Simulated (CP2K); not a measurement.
# PM6 run of C3H6FSi+ (SMILES C=C(F)[SiH+]C), part 2 of 2

CP2K 2026.2. The steps go on from the part before.

## (3) The distorted shape, same level

File gas.inp:

```
&GLOBAL
  PROJECT gas
  RUN_TYPE ENERGY_FORCE
  PRINT_LEVEL MEDIUM
&END GLOBAL

&FORCE_EVAL
  METHOD QS
  &DFT
    CHARGE 1
    MULTIPLICITY 1
    &QS
      METHOD PM6
      EPS_DEFAULT 1.0E-10
      &SE
        &COULOMB
          CUTOFF [angstrom] 50
          RC_RANGE [angstrom] 0
        &END COULOMB
        &EXCHANGE
          CUTOFF [angstrom] 50
          RC_RANGE [angstrom] 0
        &END EXCHANGE
      &END SE
    &END QS
    &POISSON
      PERIODIC NONE
      POISSON_SOLVER ANALYTIC
    &END POISSON
    &SCF
      SCF_GUESS ATOMIC
      EPS_SCF 1.0E-06
      MAX_SCF 100
      ADDED_MOS 8
      &DIAGONALIZATION
        ALGORITHM STANDARD
      &END DIAGONALIZATION
      &MIXING
        METHOD DIRECT_P_MIXING
        ALPHA 0.4
      &END MIXING
    &END SCF
    &PRINT
      &MOMENTS
        PERIODIC F
        REFERENCE COM
        MAX_MOMENT 1
      &END MOMENTS
      &MO ON
        ENERGIES T
        OCCUPATION_NUMBERS T
        NDIGITS 6
        &EACH
          QS_SCF 0
        &END EACH
        ADD_LAST NUMERIC
      &END MO
      &HIRSHFELD OFF
      &END HIRSHFELD
    &END PRINT
  &END DFT
  &SUBSYS
    &CELL
      ABC [angstrom] 9.7 13.8 11.7
      PERIODIC NONE
    &END CELL
    &COORD
      C      0.113629     1.905374     0.427303
      C      0.189373     1.187160    -0.669756
      F      0.354899     1.788604    -1.850109
      Si     0.069075    -0.677937    -0.889794
      C     -0.230792    -1.742148     0.631646
      H     -0.014877     1.487755     1.404467
      H      0.245235     3.006063     0.408699
      H      0.187345    -1.100493    -2.289574
      H     -0.281675    -2.829586     0.360399
      H      0.584182    -1.605509     1.343809
      H     -1.164612    -1.438344     1.116369
    &END COORD
    &TOPOLOGY
      &CENTER_COORDINATES
      &END CENTER_COORDINATES
    &END TOPOLOGY
  &END SUBSYS
  &PRINT
    &FORCES ON
    &END FORCES
  &END PRINT
&END FORCE_EVAL
```

Launch:

```
$ OMP_NUM_THREADS=1 cp2k.psmp gas.inp > gas.out
```

The program printed:

```text
CP2K| version string:                                       CP2K version 2026.2
 CP2K| Input file name                                                   gas.inp

 GLOBAL| Basis set file name                                           BASIS_SET
 GLOBAL| Potential file name                                           POTENTIAL
 GLOBAL| Coordinate file name                                      __STD_INPUT__
 GLOBAL| Method name                                                        CP2K
 GLOBAL| Project name                                                        gas
 GLOBAL| Run type                                                   ENERGY_FORCE
 GLOBAL| FFT library                                                       FFTW3
 GLOBAL| Diagonalization library                                       ScaLAPACK
 GLOBAL| Global print level                                               MEDIUM
 GLOBAL| Total number of message passing processes                             1
 GLOBAL| Number of threads for this process                                    1
 GLOBAL| CPU model name           Intel(R) Xeon(R) Platinum 8259CL CPU @ 2.50GHz

 CELL| Volume [angstrom^3]:                                          1566.162000
 CELL| Vector a [angstrom]:       9.700     0.000     0.000   |a| =     9.700000
 CELL| Vector b [angstrom]:       0.000    13.800     0.000   |b| =    13.800000
 CELL| Vector c [angstrom]:       0.000     0.000    11.700   |c| =    11.700000
 CELL| Angle (b,c), alpha [degree]:                                    90.000000
 CELL| Angle (a,c), beta  [degree]:                                    90.000000
 CELL| Angle (a,b), gamma [degree]:                                    90.000000
 CELL| Numerically orthorhombic:                                             YES
 CELL| Periodicity                                                          NONE

 GENERATE|  Preliminary Number of Bonds generated:                             0
 GENERATE|  Achieved consistency in connectivity generation.

                                   2008 - 2015

 SEMIEMPIRICAL|                             Coulomb Integral cutoff/taper values
 SEMIEMPIRICAL| Cutoff [a.u.]                                             94.486
 SEMIEMPIRICAL| Taper  [a.u.]                                             94.486
 SEMIEMPIRICAL| Range  [a.u.]                                              0.000

 SEMIEMPIRICAL|                            Exchange Integral cutoff/taper values
 SEMIEMPIRICAL| Cutoff [a.u.]                                             94.486
 SEMIEMPIRICAL| Taper  [a.u.]                                             94.486
 SEMIEMPIRICAL| Range  [a.u.]                                              0.000

 ATOMIC KIND INFORMATION

  1. Atomic kind: C                                     Number of atoms:       3

     Orbital Basis Set                                             Carbon_STO-6G

       Number of orbital shell sets:                                           2
       Number of orbital shells:                                               2
       Number of primitive Cartesian functions:                               12
       Number of Cartesian basis functions:                                    4
       Number of spherical basis functions:                                    4
       Norm type:                                                              2

     AE Potential information for                                         Carbon
       Gaussian exponent of the core charge distribution:               3.373250
       Electronic configuration (s p d ...):                       2   2   0   0

  2. Atomic kind: F                                     Number of atoms:       1

     Orbital Basis Set                                           Fluorine_STO-6G

       Number of orbital shell sets:                                           2
       Number of orbital shells:                                               2
       Number of primitive Cartesian functions:                               12
       Number of Cartesian basis functions:                                    4
       Number of spherical basis functions:                                    4
       Norm type:                                                              2

     AE Potential information for                                       Fluorine
       Gaussian exponent of the core charge distribution:               3.858025
       Electronic configuration (s p d ...):                       2   5   0   0

  3. Atomic kind: Si                                    Number of atoms:       1

     Orbital Basis Set                                            Silicon_STO-6G

       Number of orbital shell sets:                                           3
       Number of orbital shells:                                               3
       Number of primitive Cartesian functions:                               18
       Number of Cartesian basis functions:                                   10
       Number of spherical basis functions:                                    9
       Norm type:                                                              2

     AE Potential information for                                        Silicon
       Gaussian exponent of the core charge distribution:               1.623245
       Electronic configuration (s p d ...):                       2   2   0   0

  4. Atomic kind: H                                     Number of atoms:       6

     Orbital Basis Set                                           Hydrogen_STO-6G

       Number of orbital shell sets:                                           1
       Number of orbital shells:                                               1
       Number of primitive Cartesian functions:                                6
       Number of Cartesian basis functions:                                    1
       Number of spherical basis functions:                                    1
       Norm type:                                                              2

     AE Potential information for                                       Hydrogen
       Gaussian exponent of the core charge distribution:              12.500000
       Electronic configuration (s p d ...):                       1   0   0   0

 MOLECULE KIND INFORMATION

 All atoms are their own molecule, skipping detailed information

 TOTAL NUMBERS AND MAXIMUM NUMBERS

  Total number of            - Atomic kinds:                                   4
                             - Atoms:                                         11
                             - Shell sets:                                    17
                             - Shells:                                        17
                             - Primitive Cartesian functions:                102
                             - Cartesian basis functions:                     32
                             - Spherical basis functions:                     31

  Maximum angular momentum of the orbital basis functions:                     2

 MODULE QUICKSTEP: ATOMIC COORDINATES IN ANGSTROM

   Atom Kind Element         X             Y             Z       Z(eff)     Mass
      1    1 C     6      5.253844      8.717135      6.719857   4.0000  12.0107
      2    1 C     6      5.329588      7.998922      5.622798   4.0000  12.0107
      3    2 F     9      5.495114      8.600366      4.442445   7.0000  18.9984
      4    3 Si   14      5.209290      6.133825      5.402760   4.0000  28.0855
      5    1 C     6      4.909423      5.069614      6.924200   4.0000  12.0107
      6    4 H     1      5.125338      8.299517      7.697021   1.0000   1.0079
      7    4 H     1      5.385450      9.817825      6.701253   1.0000   1.0079
      8    4 H     1      5.327560      5.711269      4.002980   1.0000   1.0079
      9    4 H     1      4.858540      3.982176      6.652953   1.0000   1.0079
     10    4 H     1      5.724397      5.206253      7.636363   1.0000   1.0079
     11    4 H     1      3.975603      5.373418      7.408923   1.0000   1.0079

 SCF PARAMETERS         Density guess:                                    ATOMIC
                        --------------------------------------------------------
                        max_scf:                                             100
                        max_scf_history:                                       0
                        max_diis:                                              4
                        --------------------------------------------------------
                        eps_scf:                                        1.00E-06
                        eps_scf_history:                                0.00E+00
                        eps_diis:                                       1.00E-01
                        eps_eigval:                                     1.00E-05
                        --------------------------------------------------------
                        level_shift [a.u.]:                             0.000000
                        added MOs                                         8    0
                        --------------------------------------------------------
                        Mixing method:                           DIRECT_P_MIXING
                        --------------------------------------------------------
                        No outer SCF

 PW_GRID| Information for grid number                                          1
 PW_GRID| Cutoff [a.u.]                                                      1.0
 PW_GRID| spherical cutoff:                                                   NO
 PW_GRID|   Bounds   1             -4       4                Points:           9
 PW_GRID|   Bounds   2             -6       5                Points:          12
 PW_GRID|   Bounds   3             -4       4                Points:           9
 PW_GRID| Volume element (a.u.^3)   10.87         Volume (a.u.^3)     10568.9852
 PW_GRID| Grid span                                                    FULLSPACE

 POISSON| Solver                                                        ANALYTIC
 POISSON| Periodicity                                                       NONE

 Extrapolation method: initial_guess

 Number of electrons:                                                         28
 Number of occupied orbitals:                                                 14
 Number of molecular orbitals:                                                22

 Number of orbital functions:                                                 31
 Number of independent orbital functions:                                     31

 SCF WAVEFUNCTION OPTIMIZATION

  Step     Update method      Time    Convergence         Total energy    Change
  ------------------------------------------------------------------------------
     1 P_Mix/Diag. 0.40E+00    0.0     0.90726094       -29.1654783928 -2.92E+01
     2 P_Mix/Diag. 0.40E+00    0.0     0.56651775       -31.4664764807 -2.30E+00
     3 P_Mix/Diag. 0.40E+00    0.0     0.33794145       -33.1528459309 -1.69E+00
     4 P_Mix/Diag. 0.40E+00    0.0     0.20026799       -34.2850964967 -1.13E+00
     5 P_Mix/Diag. 0.40E+00    0.0     0.11834268       -35.0121026947 -7.27E-01
     6 P_Mix/Diag. 0.40E+00    0.0     0.09554054       -35.4677162644 -4.56E-01
     7 DIIS/Diag.  0.14E-01    0.0     0.18366690       -35.7493690859 -2.82E-01
     8 P_Mix/Diag. 0.40E+00    0.0     0.00286114       -36.1922897977 -4.43E-01
     9 DIIS/Diag.  0.39E-03    0.0     0.00360372       -36.1923019862 -1.22E-05
    10 DIIS/Diag.  0.75E-03    0.0     0.00246556       -36.1923343154 -3.23E-05
    11 DIIS/Diag.  0.11E-02    0.0     0.00127289       -36.1923232932  1.10E-05
    12 DIIS/Diag.  0.88E-03    0.0     0.00106947       -36.1923310224 -7.73E-06
    13 DIIS/Diag.  0.10E-02    0.0     0.00709485       -36.1923257267  5.30E-06
    14 DIIS/Diag.  0.36E-04    0.0     0.00006778       -36.1923439915 -1.83E-05
    15 DIIS/Diag.  0.19E-04    0.0     0.00005911       -36.1923439993 -7.84E-09
    16 DIIS/Diag.  0.59E-05    0.0     0.00002370       -36.1923440019 -2.55E-09
    17 DIIS/Diag.  0.15E-05    0.0     0.00000558       -36.1923440021 -2.28E-10
    18 DIIS/Diag.  0.25E-06    0.0     0.00000066       -36.1923440021 -2.33E-11

  *** SCF run converged in    18 steps ***

  Core-core repulsion energy [eV]:                           1894.47630993210487
  Core Hamiltonian energy [eV]:                             -1590.31595935858059
  Two-electron integral energy [eV]:                        -2578.00823176729273
  Electronic energy [eV]:                                   -2879.32007524222718

  Total energy [eV]:                                         -984.84376531012231

  Atomic reference energy [eV]:                               990.97933408973972
  Heat of formation [kcal/mol]:                               141.48958852846772

 MO| EIGENVALUES AND OCCUPATION NUMBERS
 MO|
 MO|  Index      Eigenvalue [a.u.]        Eigenvalue [eV]             Occupation
 MO|      1              -1.684035             -45.824920               2.000000
 MO|      2              -1.156207             -31.462002               2.000000
 MO|      3              -1.085837             -29.547126               2.000000
 MO|      4              -0.914302             -24.879429               2.000000
 MO|      5              -0.808729             -22.006645               2.000000
 MO|      6              -0.759669             -20.671646               2.000000
 MO|      7              -0.750970             -20.434923               2.000000
 MO|      8              -0.731396             -19.902311               2.000000
 MO|      9              -0.688817             -18.743667               2.000000
 MO|     10              -0.684770             -18.633548               2.000000
 MO|     11              -0.663604             -18.057579               2.000000
 MO|     12              -0.596813             -16.240118               2.000000
 MO|     13              -0.574409             -15.630460               2.000000
 MO|     14              -0.554272             -15.082510               2.000000
 MO|     15              -0.210711              -5.733741               0.000000
 MO|     16              -0.198490              -5.401189               0.000000
 MO|     17              -0.163380              -4.445806               0.000000
 MO|     18              -0.158625              -4.316408               0.000000
 MO|     19              -0.137348              -3.737438               0.000000
 MO|     20              -0.136248              -3.707497               0.000000
 MO|     21              -0.102011              -2.775862               0.000000
 MO|     22              -0.076675              -2.086433               0.000000
 MO| Sum:                                                              28.000000
 MO| E(Fermi):           -0.554272 a.u.        -15.082510 eV
 MO| Band gap:            0.343561 a.u.          9.348769 eV

 POPULATION ANALYSIS

  # Atom   Element   Kind        Atomic population                    Net charge
       1      C         1                 4.219328                     -0.219328
       2      C         1                 4.166757                     -0.166757
       5      C         1                 4.797064                     -0.797064
       3      F         2                 7.102855                     -0.102855
       4      Si        3                 2.834897                      1.165103
       6      H         4                 0.828096                      0.171904
       7      H         4                 0.797871                      0.202129
       8      H         4                 0.950270                      0.049730
       9      H         4                 0.762598                      0.237402
      10      H         4                 0.771292                      0.228708
      11      H         4                 0.768972                      0.231028
 # Total charge                          28.000000                      1.000000

 SE_DIPOLE| Dipole type                                             non-periodic
 SE_DIPOLE| Moment [a.u.]           0.14343465       1.95167717      -0.48455575
 SE_DIPOLE| Moment [Debye]          0.36457447       4.96066808      -1.23161774
 SE_DIPOLE| Derivative [a.u.]       0.00000000       0.00000000       0.00000000

 ENERGY| Total FORCE_EVAL ( QS ) energy [hartree]            -36.192344002117451

 FORCES| Atomic forces [hartree/bohr]
 FORCES|   Atom     x               y               z               |f|
 FORCES|      1  5.96009845E-03  2.41279112E-02  1.43305731E-02   2.86887468E-02
 FORCES|      2 -3.54026810E-03 -4.61789879E-02 -1.82820051E-02   4.97922095E-02
 FORCES|      3  2.49142144E-03  8.64123623E-03 -9.80612542E-03   1.33055718E-02
 FORCES|      4 -3.84985413E-03  7.80873643E-03  1.88451741E-02   2.07590542E-02
 FORCES|      5  7.63078343E-03  1.42494466E-02 -4.49040909E-02   4.77247626E-02
 FORCES|      6 -2.19020139E-03  2.81917694E-04  9.52247418E-03   9.77517131E-03
 FORCES|      7 -3.41691669E-03 -4.08388517E-03  3.37255016E-03   6.30297805E-03
 FORCES|      8 -5.49972804E-04 -4.34412121E-03  5.58378329E-03   7.09594919E-03
 FORCES|      9 -1.46987935E-03  5.15344616E-03  6.14316397E-03   8.15211728E-03
 FORCES|     10  3.79821469E-03 -2.61463235E-03  9.05132034E-03   1.01582054E-02
 FORCES|     11 -4.86342555E-03 -3.04106768E-03  6.14318228E-03   8.40474207E-03
 FORCES| Sum    -9.71445147E-17 -2.77555756E-16  1.12063137E-15
 FORCES| Total atomic force                                       1.15857193E-15

 MEMORY| Estimated peak process memory [MiB]                                 187

 -------------------------------------------------------------------------------
 ----                             MULTIGRID INFO                            ----
 -------------------------------------------------------------------------------
 total grid count     :          2352              cutoff [a.u.]            1.00

 -------------------------------------------------------------------------------
 -                                                                             -
 -                                T I M I N G                                  -
 -                                                                             -
 -------------------------------------------------------------------------------
 SUBROUTINE                       CALLS  ASD         SELF TIME        TOTAL TIME
                                MAXIMUM       AVERAGE  MAXIMUM  AVERAGE  MAXIMUM
 CP2K                                 1  1.0    0.008    0.008    0.091    0.091
 qs_forces                            1  2.0    0.000    0.000    0.071    0.071
 qs_energies                          1  3.0    0.000    0.000    0.067    0.067
 scf_env_do_scf                       1  4.0    0.000    0.000    0.062    0.062
 scf_env_do_scf_inner_loop           18  5.0    0.002    0.002    0.062    0.062
 qs_scf_new_mos                      18  6.0    0.000    0.000    0.045    0.045
 calculate_dm_sparse                 18  7.0    0.000    0.000    0.024    0.024
 cp_dbcsr_plus_fm_fm_t               18  8.0    0.000    0.000    0.023    0.023
 dbcsr_multiply_generic              18  9.0    0.001    0.001    0.017    0.017
 rebuild_ks_matrix                   19  6.8    0.000    0.000    0.015    0.015
 build_se_fock_matrix                19  7.8    0.000    0.000    0.015    0.015
 qs_ks_update_qs_env                 18  6.0    0.000    0.000    0.014    0.014
 build_fock_matrix_coulomb           19  8.8    0.004    0.004    0.010    0.010
 qs_init_subsys                       1  2.0    0.001    0.001    0.010    0.010
 make_m2s                            36 10.0    0.001    0.001    0.009    0.009
 -------------------------------------------------------------------------------

 -------------------------------------------------------------------------------
```

Wall time 1.3 s (1 thread of Intel Xeon Platinum 8259CL at 2.50GHz (Skylake/Cascade Lake), shared host); peak memory 0.19 GiB.

## (4) Outcome

This closing draws on all 2 parts.

Level: PM6.

| quantity | value |
| --- | --- |
| first shape: total energy | -36.19354 Eh |
| first shape: HOMO energy | -15.01 eV |
| first shape: LUMO energy | -5.72 eV |
| first shape: HOMO–LUMO gap | 9.29 eV |
| first shape: heat of formation at this unrelaxed shape | 140.7 kcal/mol |
| first shape: largest force on an atom | 2.189 eV/Å |
| distorted shape: total energy | -36.19234 Eh |
| distorted shape: HOMO energy | -15.08 eV |
| distorted shape: LUMO energy | -5.73 eV |
| distorted shape: HOMO–LUMO gap | 9.35 eV |
| distorted shape: heat of formation at this unrelaxed shape | 141.5 kcal/mol |
| distorted shape: largest force on an atom | 2.560 eV/Å |
| energy change with the atoms displaced | 0.033 eV |

What this shows: With the atoms displaced the energy rises by 0.03 eV (3.1 kJ/mol). The first shape isn't relaxed at this level, so the change isn't measured from a minimum. The largest force (first shape) is 2.19 eV/Å: the shape isn't a stationary point for this species at this level.
